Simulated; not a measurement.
# BaSF: one candidate structure, part 2 of 2

Where does BaSF go from the start given, LaAlGe type (I4_1md, No. 109)?

DFT PBE, scalar-relativistic, plane waves, PAW. Earlier steps stand in the parts before.

## 4. Full relaxation

The input, input.yaml:

```yaml
crystal:
  lattice:
    - [-2.2927263606, 2.2927263606, 7.4375122238]
    - [2.2927263606, -2.2927263606, 7.4375122238]
    - [2.2927263606, 2.2927263606, -7.4375122238]
  atoms:
    - { symbol: Ba, position: [0.0859218692, 0.0859218692, 0.0] }
    - { symbol: Ba, position: [0.8359218692, 0.3359218692, 0.5] }
    - { symbol: S, position: [0.4978190241, 0.4978190241, 0.0], spin: 0.92 }
    - { symbol: S, position: [0.2478190241, 0.7478190241, 0.5], spin: 0.92 }
    - { symbol: F, position: [0.9145591067, 0.9145591067, 0.0] }
    - { symbol: F, position: [0.6645591067, 0.1645591067, 0.5] }
basis:
  ecutwfc: 420
kpoints:
  mp_grid: { grid: [12, 12, 12] }
hamiltonian:
  xc: pbe
scf:
  occupations: { method: gaussian, width: 0.1 }
output:
  forces: true
  stress: true
  eigenvalues: true
  populations: true
  write_density: true
  write_potential: true
  elf: true
  volumetric_format: npy
magnetization:
  spin_polarized: true
relax:
  adjacent_minimum: "off"
  f_tol: 0.01
  max_steps: 80
  cell: { stress_tol: 0.05 }
```

On the command line:

```console
$ dft run input.yaml --threads 1 --pin off --max-ram 2560MiB --backend cpu --events-out ev --progress --plain --runs-dir out
```

Output:

```text
Warning: RAYON_NUM_THREADS=1 ignored (pool sized by the plan → 1); use --threads N
basis.fft_grid_basis auto: the FFT boxes are laid along the combinations [[1, -1, 0], [0, 1, 0], [1, 0, 1]] of the cell's own vectors, 6.485, 8.114 and 4.585 Å long. The dense box has 45×60×32 points. Along the cell's own vectors, as sized, it would have 60×60×60, 2.50 times as many. Of the 8 symmetry operations that the crystal satisfies within crystal.symmetry.tolerance (time reversal apart; of a slab, those that keep its plane) the dense box along the cell's own vectors carries 8, and the one as laid loses 7 of those. basis.fft_grid_basis: typed keeps the cell's own vectors: state it where this run's energies or levels are differenced outside the engine with another run's, or held beside a run that keeps those vectors. Those combinations have planes normal to reciprocal vector 3, as the cell's own vectors have. Each planar average written beside output.write_density, output.write_potential has a row for each plane of the box: 32. The volumetric files lie along those combinations, not along the cell's own vectors: a cube or XSF file states them, and fields.json those of NumPy files.
[... 10 set-up lines as earlier in the session ...]
Crystal: 6 atoms, lattice volume = 156.384 Å³
Basis set: ecut = 420 eV, 3081 PW (Γ), FFT grids on a1−a2, a2, a1+a3, exchange–correlation on 90×120×64 points (8 copies of the dense FFT grid, shifted against one another)
Bands: 30, of which v1, the nominal top of the filled ones, is band 23 counted from 1 (22 counted from 0)
[... 1 set-up line as earlier in the session ...]
Space group: I41md (ITA 109), of the structure as read, at distance tolerance 5.4e-5 Å
Magnetic group: BNS 109.239 (UNI 899), of the structure as read, at distance tolerance 5.4e-5 Å
k-points: 163 of 1728 (time reversal used)
[... 7 set-up lines as earlier in the session ...]
Initial density: superposition of atomic densities (chi_scale 0.1, normalization cell, long waves kept (reshape's long-wave potential 0.01 eV rms))
Starting moments: Σ|m| = 1.84 μB on 2 of 6 sites
[... 2 set-up lines as earlier in the session ...]
SCF iter   1: F=—  HF=-15342.750915 eV  |F-HF|=—  |Δ(HF+E_count)|=         —  Δρ=1.30e-1 (↑1.20e-1 ↓1.30e-1)  dr2=1.05e2  dr2_m=2.72e-1  M=0.269 μB ∫|m|=0.470 μB  β_m=0.30  ethr=3.10e-3  ⟨swp⟩=9.7  Hψ=62048  notcnv=0
preconditioner: auto → Kerker (q_TF=auto, 2.225 Å⁻¹)  [metal: Δε(μ)=0.000 eV  Ē_g=11.069 eV  σ=0.100 eV  W_gap=0.00  n_scr=32 (ndim 8)  ℏωp=19.2 eV  f_vac=0.000  D(μ)=7.75/eV (n_scr^D=62)]
spin=Collinear: Kerker preconditioning applied to the charge; magnetization (m = ρ↑ − ρ↓) channel mixes plain (no charge-response kernel on spin).
SCF iter   2: F=—  HF=-15328.118228 eV  |F-HF|=—  |Δ(HF+E_count)|=    1.46e1  Δρ=2.47e-2 (↑2.20e-2 ↓2.47e-2)  dr2=2.85e0  dr2_m=8.82e-2  M=1.972 μB ∫|m|=1.991 μB  β_m=1.00  ethr=3.10e-3  ⟨swp⟩=4.8  Hψ=28515  notcnv=0  defer=520
SCF iter   3: F=—  HF=-15328.015981 eV  |F-HF|=—  |Δ(HF+E_count)|=   1.02e-1  Δρ=1.63e-2 (↑1.38e-2 ↓1.63e-2)  dr2=1.92e0  dr2_m=1.73e-2  M=2.000 μB ∫|m|=2.050 μB  β_m=1.00  ethr=3.10e-3  ⟨swp⟩=3.3  Hψ=20185  notcnv=0  defer=523
SCF iter   4: F=—  HF=-15327.430360 eV  |F-HF|=—  |Δ(HF+E_count)|=   5.86e-1  Δρ=1.04e-2 (↑9.81e-3 ↓1.04e-2)  dr2=4.37e-1  dr2_m=7.20e-4  M=2.000 μB ∫|m|=2.044 μB  β_m=0.30  ethr=3.10e-3  ⟨swp⟩=5.2  Hψ=22523  notcnv=0  defer=535
Mixer restart at iter 4: flushing history
spin-set hold released at iteration 4 (site moments contracting): the magnetisation degrees of freedom join the quasi-Newton model from the next iteration; the mixer history was flushed
SCF iter   5: F=—  HF=-15327.380774 eV  |F-HF|=—  |Δ(HF+E_count)|=   4.96e-2  Δρ=4.76e-3 (↑4.76e-3 ↓4.53e-3)  dr2=1.35e-1  dr2_m=5.23e-4  M=2.000 μB ∫|m|=2.044 μB  β_m=0.42  ethr=9.50e-4  ⟨swp⟩=2.1  Hψ=16923  notcnv=0  defer=525
SCF iter   6: F=—  HF=-15327.383720 eV  |F-HF|=—  |Δ(HF+E_count)|=   2.95e-3  Δρ=2.44e-3 (↑2.34e-3 ↓2.44e-3)  dr2=5.96e-2  dr2_m=2.80e-4  M=2.000 μB ∫|m|=2.043 μB  β_m=0.71  ethr=2.94e-4  ⟨swp⟩=1.2  Hψ=10124  notcnv=0  defer=526
SCF iter   7: F=—  HF=-15327.388844 eV  |F-HF|=—  |Δ(HF+E_count)|=   5.12e-3  Δρ=8.02e-4 (↑7.44e-4 ↓8.02e-4)  dr2=7.24e-3  dr2_m=9.46e-5  M=2.000 μB ∫|m|=2.040 μB  β_m=0.85  ethr=1.30e-4  ⟨swp⟩=3.1  Hψ=16469  notcnv=0  defer=526
SCF iter   8: F=—  HF=-15327.391944 eV  |F-HF|=—  |Δ(HF+E_count)|=   3.10e-3  Δρ=4.57e-4 (↑2.12e-4 ↓4.57e-4)  dr2=5.80e-4  dr2_m=7.81e-5  M=2.000 μB ∫|m|=2.038 μB  β_m=0.93  ethr=1.57e-5  ⟨swp⟩=2.1  Hψ=15993  notcnv=0  defer=526
SCF iter   9: F=—  HF=-15327.392510 eV  |F-HF|=—  |Δ(HF+E_count)|=   5.66e-4  Δρ=3.08e-4 (↑9.43e-5 ↓3.08e-4)  dr2=2.65e-4  dr2_m=3.52e-5  M=2.000 μB ∫|m|=2.037 μB  β_m=0.96  ethr=1.26e-6  ⟨swp⟩=2.0  Hψ=14669  notcnv=0  defer=525
SCF iter  10: F=—  HF=-15327.392675 eV  |F-HF|=—  |Δ(HF+E_count)|=   1.65e-4  Δρ=1.21e-4 (↑4.16e-5 ↓1.21e-4)  dr2=6.11e-5  dr2_m=4.39e-6  M=2.000 μB ∫|m|=2.036 μB  β_m=0.98  ethr=5.77e-7  ⟨swp⟩=2.0  Hψ=15511  notcnv=0  defer=525
SCF iter  11: F=—  HF=-15327.392593 eV  |F-HF|=—  |Δ(HF+E_count)|=   8.23e-5  Δρ=2.10e-5 (↑1.77e-5 ↓2.10e-5)  dr2=4.91e-6  dr2_m=2.52e-8  M=2.000 μB ∫|m|=2.036 μB  β_m=0.99  ethr=1.33e-7  ⟨swp⟩=2.1  Hψ=15290  notcnv=0  defer=528
SCF iter  12: F=—  HF=-15327.392595 eV  |F-HF|=—  |Δ(HF+E_count)|=   1.83e-6  Δρ=1.62e-5 (↑5.35e-6 ↓1.62e-5)  dr2=5.40e-7  dr2_m=8.73e-8  M=2.000 μB ∫|m|=2.036 μB  β_m=1.00  ethr=1.07e-8  ⟨swp⟩=2.1  Hψ=14864  notcnv=0  defer=528
SCF iter  13: F=—  HF=-15327.392595 eV  |F-HF|=—  |Δ(HF+E_count)|=   6.27e-7  Δρ=5.72e-6 (↑2.21e-6 ↓5.72e-6)  dr2=7.38e-8  dr2_m=9.34e-9  M=2.000 μB ∫|m|=2.036 μB  β_m=1.00  ethr=2.17e-10  ⟨swp⟩=18.1  Hψ=93437  notcnv=0
iter 14 did not close the SCF: its close was put off until two iterations running show no level that it waits for move by more than its bar (scf_convergence_deferred on its scf_iter line)
SCF iter  14: F=-15327.392595 eV  HF=-15327.392595 eV  |F-HF|=2.39e-9  |Δ(HF+E_count)|=   8.80e-8  Δρ=1.26e-6 (↑3.95e-7 ↓1.26e-6)  dr2=3.05e-9  dr2_m=6.36e-10  M=2.000 μB ∫|m|=2.036 μB  β_m=1.00  ethr=1.60e-10  ⟨swp⟩=8.3  Hψ=58447  notcnv=0
SCF iter  15: F=-15327.392595 eV  HF=-15327.392595 eV  |F-HF|=1.66e-10  |Δ(HF+E_count)|=   4.15e-9  Δρ=2.45e-7 (↑1.35e-7 ↓2.45e-7)  dr2=2.25e-10  dr2_m=1.62e-11  M=2.000 μB ∫|m|=2.036 μB  ethr=6.64e-12  ⟨swp⟩=5.1  Hψ=55391  notcnv=0
SCF 1 converged in 15 iterations: F = -15327.392595 eV  dr2 = 2.25e-10
relax step   1: F+E_penalty+E_count = -15327.39259546 eV  Δ(F+E_penalty+E_count) = +0.000e0 eV  max|allowed force component| = 3.707e-3 eV/Å  Δτ_max = 0.0000 Å  P = +0.051 GPa  Ω = 156.384 Å³  (15 SCF iters, dr2 threshold 1.00e-7 eV, accepted)
[... 14 lines left out ...]
relax step   2: F+E_penalty+E_count = -15327.39241130 eV  Δ(F+E_penalty+E_count) = +1.842e-4 eV  max|allowed force component| = 2.384e-3 eV/Å  Δτ_max = 0.0004 Å  P = -0.008 GPa  Ω = 156.655 Å³  energy of the carried Pulay correction = -2.555e-4 eV  (6 SCF iters, dr2 threshold 1.27e-8 eV, accepted)
[... 13 lines left out ...]
relax step   3: F+E_penalty+E_count = -15327.39268496 eV  Δ(F+E_penalty+E_count) = -2.737e-4 eV  max|allowed force component| = 2.427e-3 eV/Å  Δτ_max = 0.0000 Å  P = -0.005 GPa  Ω = 156.655 Å³  stress off target by 2.91e-2 GPa  SCF on the basis re-selected at this cell (its energy is not comparable with the rows above)  (7 SCF iters)
basis re-selected at this cell: Δ(F+E_penalty+E_count) = -2.737e-4 eV, ΔP = +0.004 GPa vs the last step (what re-selecting the basis moved, of the pressure what is left beyond the Pulay correction that the steps carried, after the strain that the cell walked since its last selection, with what the two solves' SCF thresholds leave and, on support functions, any second-order correction that the steps lacked; it is no measure of the basis error at this ecutwfc). This SCF's stress stands 2.91e-2 GPa from its target on what of the cell is left free (relax.cell.stress_tol is 5.00e-2 GPa) and its largest allowed force component is 2.43e-3 eV/Å (relax.f_tol is 1.00e-2 eV/Å): within both
SCF converged after 7 iterations
Magnetization: 2.0000 μB (24.0000 up, 22.0000 down)
Absolute magnetization: 2.0342 μB (∫|ρ↑−ρ↓|, with the PAW one-centre terms)
Spin contamination: 0.0063 ħ² per cell (⟨S²⟩ above its minimum at these occupations)
Per-site moments (μB) at R_I (Å): [(0.008599711804182043, 1.051188316316612), (0.008599711804181938, 1.0511883163166122), (0.836656938355563, 1.3719713458316407), (0.8366569383555641, 1.3719713458316414), (0.03659790932319854, 1.051188316316612), (0.03659790932319862, 1.0511883163166122)]
Free energy (F): -15327.392685 eV
Harris-Foulkes:  -15327.392685 eV  (|F-HF|=1.82e-12)
Internal energy: -15327.366081 eV  (E = F + TS)
E sigma→0 (E₀):  -15327.379383 eV
Entropy (-TS):   -0.026604 eV (-4.434 meV/atom)
Fermi energy:    4.488696 eV
--- Per-component energies (eV) ---
  E_band       = -192.979756
  E_kinetic    = 961.769808
  E_local      = -2291.710219  (includes V_loc(G=0)·N_el)
  E_nonlocal   = 317.488638
  E_hartree    = 841.393728
  E_xc         = -690.097484
  E_vxc        = -650.418488  (∫ρ·V_xc dr)
  E_paw        = -12052.608628  (= ΣΔE_a)
  E_vpaw       = -212.901125  (= ΣTr[D̂ρ^β])
  E_aug_tail   = 0.004114  (compensation charges beyond the density's cutoff)
  E_ewald      = -2413.606037
  E_smearing   = -0.026604  (= −TS)
  E_closure    = -0.000000  (closes the sum)
  Σ components = -15327.392685   (vs F -15327.392685, Δ=0.00e0)
--- Forces (eV/Å), atoms counted from 1 ---
  atom   1  Ba     0.00000000     0.00000000     0.00242717
  atom   2  Ba    -0.00000000    -0.00000000     0.00242717
  atom   3  S     -0.00000000    -0.00000000    -0.00207267
  atom   4  S     -0.00000000     0.00000000    -0.00207267
  atom   5  F      0.00000000     0.00000000    -0.00035251
  atom   6  F      0.00000000    -0.00000000    -0.00035251
  max |Σ_I F_I| component: 3.97e-6 eV/Å
--- Stress (GPa, compression-positive) ---
        0.007380       0.000000       0.000000
        0.000000       0.007380       0.000000
        0.000000       0.000000      -0.029130
  P = ⅓ Tr σ = -0.0048 GPa (-0.048 kbar)
--- Band table (eV; the first three rows and the last of 326) ---
  k-point 0 ↑: bands = ["-21.0857", "-20.9501", "-16.9629", "-16.7183", "-7.0009", "-6.5425", "-6.2738", "-6.2738", "-6.1931", "-6.1931", "-6.0620", "-5.4074", "1.1659", "1.4681", "1.4939", "1.4939", "1.8523", "1.8523", "2.8902", "3.4784", "3.4784", "4.0636", "4.0636", "4.2317", "8.7158", "9.0336", "9.9651", "10.4391", "10.5972", "10.8802"]
[... 3 lines left out ...]
--- Relaxed structure (2 steps of the walk, 2 accepted, 1 SCFs on fresh bases) ---
  F+E_penalty+E_count = -15327.39268496 eV   max|allowed force component| = 2.427e-3 eV/Å   (the final SCF, on the basis selected at the relaxed cell)
  cell:  # Å, volume = 156.6554 Å³
    - [-2.294853356636708, 2.294853356636708, 7.436619133806898]
    - [2.294853356636708, -2.294853356636708, 7.436619133806898]
    - [2.294853356636708, 2.294853356636708, -7.436619133806898]
  atoms:
    - { symbol: Ba, position: [0.08592390339253142, 0.08592390339253142, 1.0392247629031006e-34] }
    - { symbol: Ba, position: [0.8359239033925315, 0.33592390339253153, 0.5] }
    - { symbol: S, position: [0.497789145291584, 0.497789145291584, 5.0233851163564594e-34] }
    - { symbol: S, position: [0.24778914529158402, 0.747789145291584, 0.5] }
    - { symbol: F, position: [0.9145869513158845, 0.9145869513158845, 1.0836603452143233e-33] }
    - { symbol: F, position: [0.6645869513158846, 0.16458695131588463, 0.5] }
--- Löwdin populations: 6 sites ---
  site symbol       q [e]    m [muB]
     0     Ba      8.3082    -0.0027
     1     Ba      8.3082    -0.0027
     2      S      6.6786     0.9750
     3      S      6.6786     0.9750
     4      F      7.7743     0.0319
     5      F      7.7743     0.0319
  spilling = 0.010389 (of n_electrons = 46.000000)
```

Run time: 11 min. Hardware: 1 thread of Intel Xeon at 2.70GHz, shared host; peak memory 1.3 GiB.

The steps of the relaxation:

| step | energy from step 1 (eV/cell) | largest force component (eV/Å) | pressure (GPa) | volume (Å³) |
| --- | --- | --- | --- | --- |
| 1 | 0.0000 | 0.0037 | 0.05 | 156.38 |
| 2 | 0.0002 | 0.0024 | -0.01 | 156.66 |
| 3 | -0.0001 | 0.0024 | 0.00 | 156.66 |

Step 1 is the start. Step 3 repeats the geometry before it on a plane-wave basis chosen anew for that cell, so its energy need not be comparable with the rows above.

Lengths and angles in the start's conventional setting:

|  | before | after | change |
| --- | --- | --- | --- |
| a (Å) | 4.585 | 4.590 | +0.1 % |
| b (Å) | 4.585 | 4.590 | +0.1 % |
| c (Å) | 14.875 | 14.873 | 0.0 % |
| volume (Å³/atom) | 26.06 | 26.11 | +0.2 % |
| shortest distance (Å) | 2.549 | 2.548 | 0.0 % |
| space group (0.01 Å) | I4_1md | I4_1md | same |

The run keeps the 8 symmetry operations of the start, so it could not have lowered the symmetry.

Site by site:

```csv
atom,moment in the atom's sphere (μB),Löwdin electrons
Ba1,0.01,8.31
Ba2,0.01,8.31
S3,0.84,6.68
S4,0.84,6.68
F5,0.04,7.77
F6,0.04,7.77
```

The Löwdin counts miss 0.48 of the 46 electrons, which the atomic orbitals do not span, so they are no charges.

Axes a, b and c in the maps are those of this run's conventional cell (a, b, c = 4.590, 4.590, 14.873 Å).

Density in a lattice plane of the grid's cell (edges 4.59 and 14.87 Å, at 0.000 of the third edge), which holds Ba and S and F.

Values in e/Å³, 12 rows by 6 columns:
```
13.36  0.81  0.16  0.39  0.16  0.81
 0.11  0.11  1.31  0.23  1.31  0.11
 0.01  0.02  0.12  0.31  0.12  0.02
 0.01  0.02  0.76 13.37  0.76  0.02
 0.20  0.10  0.05  0.11  0.05  0.10
 0.01  0.82  0.07  0.01  0.07  0.82
 0.29  0.13  0.02  0.01  0.02  0.13
 0.02  0.03  0.11  0.20  0.11  0.03
 0.02  0.11  0.98  0.01  0.98  0.11
 0.39  0.17  0.16  0.29  0.16  0.17
 0.23  1.32  0.09  0.02  0.09  1.32
 0.31  0.12  0.03  0.02  0.03  0.12
```
Columns run along the first of these edges and rows up along the second, over one cell in 6 and 12 even steps from the bottom left corner. Atoms in the plane (fractional): Ba at (0.00, 0.09), Ba at (0.50, 0.84), S at (0.00, 0.50), S at (0.50, 0.25), F at (0.00, 0.91), F at (0.50, 0.66).

ELF in the same plane.

Ten even steps from '0' (0.00) to '9' (0.89):
```
88100018
69189819
62680862
00795970
00012100
00288820
00396930
52036302
99600069
07820287
99710179
75100015
00145410
02899982
04990994
00799970
98137318
08800088
59700079
21000001
```
Columns run along the first of these edges and rows up along the second, over one cell in 8 and 20 even steps from the bottom left corner. Atoms in the plane (fractional): Ba at (0.00, 0.09), Ba at (0.50, 0.84), S at (0.00, 0.50), S at (0.50, 0.25), F at (0.00, 0.91), F at (0.50, 0.66).

Both are smooth fields of the valence electrons: close to the nuclei they are not physical.

Spin density (up less down) in a lattice plane of the grid's cell (edges 4.59 and 14.87 Å, at 0.000 of the third edge), which holds Ba and S and F.

Values in e/Å³, 12 rows by 6 columns:
```
 0.09  0.00  0.00  0.00  0.00  0.00
 0.00  0.00  0.00  0.00  0.00  0.00
 0.00  0.00  0.00  0.00  0.00  0.00
 0.00  0.00  0.00  0.08  0.00  0.00
 0.03  0.02  0.00  0.00  0.00  0.02
-0.04  0.28  0.03  0.00  0.03  0.28
 0.04  0.02  0.00  0.00  0.00  0.02
 0.00  0.00  0.01  0.03  0.01  0.00
 0.00  0.00  0.00 -0.04  0.00  0.00
 0.00  0.00  0.01  0.04  0.01  0.00
 0.00  0.00  0.00  0.00  0.00  0.00
 0.00  0.00  0.00  0.00  0.00  0.00
```
Columns run along the first of these edges and rows up along the second, over one cell in 6 and 12 even steps from the bottom left corner. Atoms in the plane (fractional): Ba at (0.00, 0.09), Ba at (0.50, 0.84), S at (0.00, 0.50), S at (0.50, 0.25), F at (0.00, 0.91), F at (0.50, 0.66).

The highest ELF values outside the cores: 0.91 beside S, off the lines to its neighbours, 0.8 Å from S; 0.82 in the shell around F, 0.6 Å from F.

## 5. A further run, with the input changed

The input, input.yaml:

```yaml
crystal:
  lattice:
    - [-2.2948533566, 2.2948533566, 7.4366191338]
    - [2.2948533566, -2.2948533566, 7.4366191338]
    - [2.2948533566, 2.2948533566, -7.4366191338]
  atoms:
    - { symbol: Ba, position: [0.0859239034, 0.0859239034, 0.0] }
    - { symbol: Ba, position: [0.8359239034, 0.3359239034, 0.5] }
    - { symbol: S, position: [0.4977891453, 0.4977891453, 0.0], spin: 0.92 }
    - { symbol: S, position: [0.2477891453, 0.7477891453, 0.5], spin: 0.92 }
    - { symbol: F, position: [0.9145869513, 0.9145869513, 0.0] }
    - { symbol: F, position: [0.6645869513, 0.1645869513, 0.5] }
basis:
  ecutwfc: 420
kpoints:
  mp_grid: { grid: [12, 12, 12] }
hamiltonian:
  xc: pbe
scf:
  occupations: { method: gaussian, width: 0.1 }
  convergence: { dr2_threshold: 0.0001 }
output:
  forces: true
  eigenvalues: true
  stress: true
magnetization:
  spin_polarized: true
```

On the command line:

```console
$ dft run input.yaml --threads 1 --pin off --max-ram 2560MiB --backend cpu --events-out ev --progress --plain --runs-dir out
```

Output, cut to the lines that bear on the results:

```text
Warning: scf.convergence.dr2_threshold = 1e-4 eV is looser than this run's default, which is 1e-7 eV or tighter. The error in the forces grows as the threshold's square root, so leave the key out unless less accurate forces are enough
Warning: output.stress: scf.convergence.dr2_threshold = 1e-4 eV is looser than the 6e-10 eV advised for a printed stress (1e-10 eV for each atom of the cell: 6). What an SCF threshold leaves in a stress goes as its square root, and in the free energy as the threshold itself, and one [...]
Warning: RAYON_NUM_THREADS=1 ignored (pool sized by the plan → 1); use --threads N
[...]
[... 5 set-up lines as earlier in the session ...]
[...]
Crystal: 6 atoms, lattice volume = 156.655 Å³
Basis set: ecut = 420 eV, 3081 PW (Γ), FFT grids on a1+a3, a2+a3, a3, exchange–correlation on 64×64×120 points (8 copies of the dense FFT grid, shifted against one another)
[...]
SCF converged after 11 iterations
Magnetization: 2.0000 μB (24.0000 up, 22.0000 down)
Absolute magnetization: 2.0340 μB (∫|ρ↑−ρ↓|, with the PAW one-centre terms)
Spin contamination: 0.0063 ħ² per cell (⟨S²⟩ above its minimum at these occupations)
Per-site moments (μB) at R_I (Å): [(0.008600972392471925, 1.0511883164589129), (0.008600972392471833, 1.0511883164589129), (0.8367357394827117, 1.3719713458247345), (0.8367357394827123, 1.3719713458247342), (0.03654906352657424, 1.0511883164589129), (0.0365490635265743, 1.0511883164589129)]
Free energy (F): -15327.392683 eV
[...]
E sigma→0 (E₀):  -15327.379359 eV
Entropy (-TS):   -0.026648 eV (-4.441 meV/atom)
Fermi energy:    4.488350 eV
[...]
--- Forces (eV/Å), atoms counted from 1 ---
  atom   1  Ba     0.00000000    -0.00000000     0.00114015
  atom   2  Ba    -0.00000000    -0.00000000     0.00114015
  atom   3  S     -0.00000000    -0.00000000    -0.00158226
  atom   4  S     -0.00000000     0.00000000    -0.00158226
  atom   5  F      0.00000000    -0.00000000    -0.00064582
  atom   6  F      0.00000000     0.00000000    -0.00064582
[...]
--- Stress (GPa, compression-positive) ---
        0.007615      -0.000000       0.000000
       -0.000000       0.007615      -0.000000
        0.000000      -0.000000      -0.032744
  P = ⅓ Tr σ = -0.0058 GPa (-0.058 kbar)
--- Band table (eV; the first three rows and the last of 326) ---
[...]
```

It took 3.3 min on 1 thread of Intel Xeon at 2.70GHz, shared host; peak memory 1.2 GiB.

## 6. Can this result be trusted?

This run ends as converged, with warnings (force scf threshold loose, stress scf threshold loose). Its log warns: «scf.convergence.dr2_threshold = 1e-4 eV is looser than this run's default, which is 1e-7 eV or tighter. The error in the forces grows as the threshold's square root ...»

In the input, scf.convergence.dr2_threshold is 0.0001. The threshold is looser than the default, so the loop may stop short of self-consistency.

To undo it: delete scf.convergence.dr2_threshold (the default then holds).

```csv
run,ending,energy change,pressure (GPa),gap (eV),abs. moment (μB),force (eV/Å),cycles,time
step 4,converged,0,0.0,0.00,2.03,0.00,-,11 min
altered,converged,0.0 meV/atom,0.0,0.00,2.03,0.00,11,3.3 min
```

With the changed convergence setting the energy agrees within 0.5 meV/atom.

## 7. Results

This closing draws on all 2 parts. Changes of volume or cell count from the first structure of part 1.

Formation energies count from the elements, computed with the same settings in runs not shown here.

```
                          quantity                                                                       value
               cell (conventional)  a = 4.590 Å, b = 4.590 Å, c = 14.873 Å, α = 90.00°, β = 90.00°, γ = 90.00°
                       space group                                                            I4_1md (No. 109)
                            volume                                                               26.11 Å³/atom
                   gap on the mesh                                                                none (metal)
formation energy from the elements                                                              -2.166 eV/atom
                    largest moment                                                                     0.84 μB
```

What this shows: The space group stayed I4_1md, and from the first guess the volume went from 23.27 to 26.11 Å³/atom. With -2.17 eV/atom it lies under the elements, which doesn't yet make it stable against other compounds of them.
